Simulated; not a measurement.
Consider an atomisation energy of C3H7I, SMILES CC(C)I (unnamed code through its Python package).

The script, `tae_c3h7i.py`:
```python
"""Atomisation energy of C3H7I at the given geometry."""

from collections import Counter

import dft as az


def energy(molecule, charge=0, unpaired=0):
    calc = (
        molecule.calculation()
        .basis(gaussian="def2-SVP")
        .functional("b3lyp")
        .scf(lower_state_search="light")
    )
    if charge:
        calc = calc.charge(charge)
    if unpaired:
        calc = calc.spin("collinear", total=unpaired)
    return calc.run(threads=1, pin="off").report["free_energy_ev"]

GEOMETRY = """
C     0.05610    0.83210   -0.93570
C    -0.25810   -0.46460   -0.26500
C     0.37250   -0.51460    1.09670
I    -2.30670   -0.76040   -0.06640
H    -0.44980    0.90390   -1.95910
H    -0.39120    1.73110   -0.36640
H     1.11020    1.04210   -1.07040
H     0.19360   -1.24820   -0.89390
H     0.02660    0.28290    1.81820
H     0.23370   -1.48180    1.61880
H     1.47850   -0.37950    1.04390
"""


def main() -> None:
    c3h7i = az.Crystal.molecule()
    for line in GEOMETRY.strip().splitlines():
        symbol, *xyz = line.split()
        c3h7i = c3h7i.atom(symbol, [float(v) for v in xyz])

    # unpaired electrons of the ground-state atoms
    unpaired = {"C": 2, "I": 1, "H": 1}
    counts = Counter(site.symbol for site in c3h7i.cartesian_sites)
    atom_energy = {s: energy(az.Crystal.molecule().atom(s, (0, 0, 0)), 0, unpaired[s]) for s in counts}
    whole = energy(c3h7i, 0, 0)
    for s, e in atom_energy.items():
        print(f"{s:2s} x{counts[s]}  {e:14.5f} eV")
    print(f"C3H7I: {whole:.5f} eV")
    split = sum(counts[s] * e for s, e in atom_energy.items()) - whole
    print(f"atomisation energy (no zero-point term): {96.485332 * split:.1f} kJ/mol, {split / sum(counts.values()):.3f} eV an atom")


if __name__ == "__main__":
    main()
```

What does it cost to take this molecule apart into atoms?

3981.7 kJ/mol from the electronic energies, without the zero-point term.

What the script printed:

Output of `python tae_c3h7i.py`:
```text
C  x3     -1028.97301 eV
I  x1     -8102.69285 eV
H  x7       -13.63995 eV
C3H7I: -11326.35886 eV
atomisation energy (no zero-point term): 3981.7 kJ/mol, 3.752 eV an atom
```

Notes:
- The settings weren't tested for convergence.
- The geometry is a force-field or estimated start, not a minimum of this method, and the basis set is short of its limit. All parts are taken at fixed geometry, without zero-point energy.
- def2 sets replace the cores of elements past krypton by effective core potentials.
- b3lyp holds the VWN-RPA fit, as in Gaussian; the form of ORCA and Turbomole is b3lyp5.
- The spin-orbit lowering of heavy atoms is left out.
- Finished in 2.4 s on 1 thread of Intel(R) Xeon(R) 6975P-C (Granite Rapids), with other jobs on the host, peak memory 0.26 GiB.

(Lines on the test bed's own set-up are left out of the output.)
